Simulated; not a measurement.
# AlRh2: a trial structure relaxed, part 2 of 2

Where does this trial cell of AlRh2 go when cell and atoms are let free?

DFT PBE, scalar-relativistic, plane waves, PAW. The steps go on from the part before.

## (4) Spin check on a coarse mesh

Input file input.yaml:

```yaml
crystal:
  lattice:
    - [0.0, 3.5956068847, 3.5956068847]
    - [3.5956068847, 0.0, 3.5956068847]
    - [3.5956068847, 3.5956068847, 0.0]
  atoms:
    - { symbol: Al, position: [0.25, 0.25, 0.25] }
    - { symbol: Al, position: [0.0, 0.0, 0.0] }
    - { symbol: Rh, position: [0.625, 0.125, 0.625], spin: 1.0 }
    - { symbol: Rh, position: [0.625, 0.625, 0.125], spin: 1.0 }
    - { symbol: Rh, position: [0.125, 0.625, 0.625], spin: 1.0 }
    - { symbol: Rh, position: [0.625, 0.625, 0.625], spin: 1.0 }
basis:
  ecutwfc: 420
kpoints:
  mp_grid: { grid: [4, 4, 4] }
hamiltonian:
  xc: pbe
scf:
  occupations: { method: gaussian, width: 0.1 }
  lower_state_search: "off"
output:
  forces: true
  stress: true
  eigenvalues: true
  populations: true
magnetization:
  spin_polarized: true
```

Launch:

```bash
> dft run input.yaml --threads 1 --pin off --max-ram 2560MiB --backend cpu --events-out ev --progress --plain --runs-dir out
```

Log (excerpt; [...] marks lines left out):

```text
[...]
SCF converged after 18 iterations
Magnetization: 0.0001 μB (37.0000 up, 37.0000 down)
Absolute magnetization: 0.0001 μB (∫|ρ↑−ρ↓|, with the PAW one-centre terms)
Spin contamination: 0.0000 ħ² per cell (⟨S²⟩ above its minimum at these occupations)
Per-site moments (μB) at R_I (Å): [(9.5893945246946e-7, 1.2297943896736336), (9.589394525032737e-7, 1.2297943896736336), (1.7472663660162502e-5, 1.0487721793941178), (1.7472663660213785e-5, 1.0487721793941178), (1.7472663660157687e-5, 1.0487721793941178), (1.747266366018511e-5, 1.0487721793941178)]
Free energy (F): -26686.751901 eV
[...]
E sigma→0 (E₀):  -26686.724622 eV
Entropy (-TS):   -0.054557 eV (-9.093 meV/atom)
Fermi energy:    15.960045 eV
[...]
--- Forces (eV/Å), atoms counted from 1 ---
  atom   1  Al    -0.00000000    -0.00000000    -0.00000000
  atom   2  Al    -0.00000000     0.00000000     0.00000000
  atom   3  Rh     0.00000000     0.00000000    -0.00000000
  atom   4  Rh     0.00000000    -0.00000000    -0.00000000
  atom   5  Rh     0.00000000    -0.00000000     0.00000000
  atom   6  Rh     0.00000000    -0.00000000     0.00000000
[...]
--- Stress (GPa, compression-positive) ---
        0.092290      -0.000000      -0.000000
        0.000000       0.092290       0.000000
       -0.000000       0.000000       0.092290
  P = ⅓ Tr σ = 0.0923 GPa (0.923 kbar)
--- Band table (eV; the first three rows and the last of 16) ---
[...]
--- Löwdin populations: 6 sites ---
  site symbol       q [e]    m [muB]
     0     Al      3.0236     0.0000
     1     Al      3.0236     0.0000
     2     Rh     16.8822     0.0000
     3     Rh     16.8822     0.0000
     4     Rh     16.8822     0.0000
     5     Rh     16.8822     0.0000
  spilling = 0.005728 (of n_electrons = 74.000000)
```

It took 9.3 s on 1 thread of Arm Neoverse V1, shared host; peak memory 0.37 GiB.

Per atom:

```csv
atom,Löwdin electrons
Al1,3.02
Al2,3.02
Rh3,16.88
Rh4,16.88
Rh5,16.88
Rh6,16.88
```

The Löwdin counts miss 0.42 of the 74 electrons, which the atomic orbitals do not span, so they are no charges.

The same cell is solved with trial moments on Rh. The largest site moment that stays is 0.00 μB and the cell's total 0.00 μB. The workflow keeps spin only above 0.25 μB on a site, so the next run goes without spin.

## (5) Full relaxation

The end of the coarse run is made exact in the group found at a tolerance of 0.06 Å and reduced to its primitive cell.

Input file input.yaml:

```yaml
crystal:
  lattice:
    - [0.0, 3.5956068847, 3.5956068847]
    - [3.5956068847, 0.0, 3.5956068847]
    - [3.5956068847, 3.5956068847, 0.0]
  atoms:
    - { symbol: Al, position: [0.25, 0.25, 0.25] }
    - { symbol: Al, position: [0.0, 0.0, 0.0] }
    - { symbol: Rh, position: [0.625, 0.125, 0.625] }
    - { symbol: Rh, position: [0.625, 0.625, 0.125] }
    - { symbol: Rh, position: [0.125, 0.625, 0.625] }
    - { symbol: Rh, position: [0.625, 0.625, 0.625] }
basis:
  ecutwfc: 420
kpoints:
  mp_grid: { grid: [10, 10, 10] }
hamiltonian:
  xc: pbe
scf:
  occupations: { method: gaussian, width: 0.1 }
output:
  forces: true
  stress: true
  eigenvalues: true
  write_density: true
  write_potential: true
  elf: true
  volumetric_format: npy
relax:
  adjacent_minimum: "off"
  f_tol: 0.01
  max_steps: 80
  cell: { stress_tol: 0.05 }
```

Launch:

```bash
> dft run input.yaml --threads 1 --pin off --max-ram 2560MiB --backend cpu --events-out ev --progress --plain --runs-dir out
```

Log (excerpt; [...] marks lines left out):

```text
Warning: RAYON_NUM_THREADS=1 ignored (pool sized by the plan → 1); use --threads N
[...]
Pseudopotentials: kind: paw
Pseudopotential: Al, paw, valence charge 3, recommended cutoff 420 eV (normal), Al.paw
Pseudopotential: Rh, paw, valence charge 17, recommended cutoff 420 eV (normal), Rh.paw
Functional definition: PBE
[...]
Crystal: 6 atoms, lattice volume = 92.971 Å³
Basis set: ecut = 420 eV, 1837 PW (Γ), exchange–correlation on 72×72×72 points (8 copies of the dense FFT grid, shifted against one another)
Bands: 45, of which v1, the nominal top of the filled ones, is band 37 counted from 1 (36 counted from 0)
Symmetry: 48 space group operations
Space group: Fd-3m (ITA 227), of the structure as read, at distance tolerance 4.5e-5 Å
k-points: 47 of 1000
[...]
SCF iter   1: F=—  HF=-26686.975836 eV  |F-HF|=—  |Δ(HF+E_count)|=         —  Δρ=7.96e-3  dr2=3.64e-2  ethr=1.77e-3  ⟨swp⟩=5.9  Hψ=7762  notcnv=0
[...]
  P = ⅓ Tr σ = -0.0000 GPa (-0.000 kbar)
--- Band table (eV; the first three rows and the last of 47) ---
[...]
--- Relaxed structure (3 steps of the walk, 3 accepted, 1 SCFs on fresh bases) ---
  F+E_penalty+E_count = -26686.97394097 eV   max|allowed force component| = 8.577e-18 eV/Å   (the final SCF, on the basis selected at the relaxed cell)
  cell:  # Å, volume = 92.8537 Å³
    - [6.369215041119487e-35, 3.5940966140159456, 3.5940966140159456]
    - [3.5940966140159456, 8.916901057567283e-35, 3.5940966140159456]
    - [3.5940966140159456, 3.5940966140159456, 1.528611609868677e-34]
  atoms:
    - { symbol: Al, position: [0.25, 0.25, 0.25] }
    - { symbol: Al, position: [2.270858476225298e-34, 2.6420638312368336e-35, -2.303056971839568e-34] }
    - { symbol: Rh, position: [0.6249999999999999, 0.1250000000000001, 0.6249999999999999] }
    - { symbol: Rh, position: [0.6249999999999999, 0.6249999999999999, 0.1250000000000001] }
    - { symbol: Rh, position: [0.1250000000000001, 0.6249999999999999, 0.6249999999999999] }
    - { symbol: Rh, position: [0.6249999999999999, 0.6249999999999999, 0.6249999999999999] }
```

It took 48 s on 1 thread of Arm Neoverse V1, shared host; peak memory 0.43 GiB.

The steps of the relaxation:

| step | energy from step 1 (eV/cell) | largest force component (eV/Å) | pressure (GPa) | volume (Å³) |
| --- | --- | --- | --- | --- |
| 1 | 0.0000 | 0.0000 | -0.23 | 92.97 |
| 2 | -0.0002 | 0.0000 | 0.15 | 92.78 |
| 3 | -0.0002 | 0.0000 | 0.00 | 92.85 |
| 4 | -0.0001 | 0.0000 | 0.00 | 92.85 |

Step 1 is the start. Step 4 repeats the geometry before it on a plane-wave basis chosen anew for that cell, so its energy need not be comparable with the rows above.

Lengths and angles in the start's conventional setting:

|  | before | after | change |
| --- | --- | --- | --- |
| a (Å) | 7.191 | 7.188 | 0.0 % |
| b (Å) | 7.191 | 7.188 | 0.0 % |
| c (Å) | 7.191 | 7.188 | 0.0 % |
| volume (Å³/atom) | 15.50 | 15.48 | -0.1 % |
| shortest distance (Å) | 2.542 | 2.541 | 0.0 % |
| space group (0.01 Å) | Fd-3m | Fd-3m | same |

The run keeps the 48 symmetry operations of the start, so it could not have lowered the symmetry.

Axes a, b and c in the maps are those of this run's conventional cell (a, b, c = 7.188, 7.188, 7.188 Å).

Density in a lattice plane of the grid's cell (edges 7.19 and 7.19 Å, at 0.125 of the third edge), which holds Rh.

Ten even steps from '0' (0.13 e/Å³) to '9' (12.65 e/Å³):
```
000000013431000000000000
000000037973000000000000
000000037973000000000000
000000013431000000000000
000000000000000000000000
013431000000000000000000
037973000000000000000000
037973000000000000000000
013431000000000000000000
000000000000000000000000
000000000000000000013431
000000000000000000037973
000000000000000000037973
000000000000000000013431
000000000000000000000000
000000000000013431000000
000000000000037973000000
000000000000037973000000
000000000000013431000000
000000000000000000000000
```
Columns run along the first of these edges and rows up along the second, over one cell in 24 and 20 even steps from the bottom left corner. Atoms in the plane (fractional): Rh at (0.38, 0.88), Rh at (0.88, 0.38), Rh at (0.12, 0.62), Rh at (0.62, 0.12).

ELF in the same plane.

Ten even steps from '0' (0.23) to '9' (0.77):
```
455420047873000000112234
444210279997100123321123
332100179997201244432112
100000037874002455443221
001210001210012344444321
047873000000112234455420
279997100123321123444210
179997201244432112332100
037874002455443221100000
001210012344444321001210
000000112234455420047873
100123321123444210279997
201244432112332100179997
002455443221100000037874
012344444321001210001210
112234455420047873000000
321123444210279997100123
432112332100179997201244
443221100000037874002455
444321001210001210012344
```
Columns run along the first of these edges and rows up along the second, over one cell in 24 and 20 even steps from the bottom left corner. Atoms in the plane (fractional): Rh at (0.38, 0.88), Rh at (0.88, 0.38), Rh at (0.12, 0.62), Rh at (0.62, 0.12).

Both are smooth fields of the valence electrons: close to the nuclei they are not physical.

The highest ELF values outside the cores: 0.56 beside Al, off the lines to its neighbours, 1.0 Å from Al.

## (6) What came out

This closing draws on all 2 parts. Changes of volume or cell count from the first structure of part 1.

| quantity | value |
| --- | --- |
| symmetry at the end (tolerance 0.05 Å) | space group Fd-3m (No. 227) |
| conventional cell | a = 7.188 Å, b = 7.188 Å, c = 7.188 Å, α = 90.00°, β = 90.00°, γ = 90.00° |
| volume | 15.48 Å³/atom |
| energy over the elements | -0.07 eV/atom |
| gap on the mesh | none (metal) |

What this shows: The space group Fd-3m (No. 227) is kept, and the volume per atom grows by 11.7 % from the first guess. A negative formation energy is needed for stability but isn't enough; other structures and compounds were not set against it here. No finished test with a distortion of lower symmetry is shown, so the end may be a saddle point. Other magnetic orders were not searched.
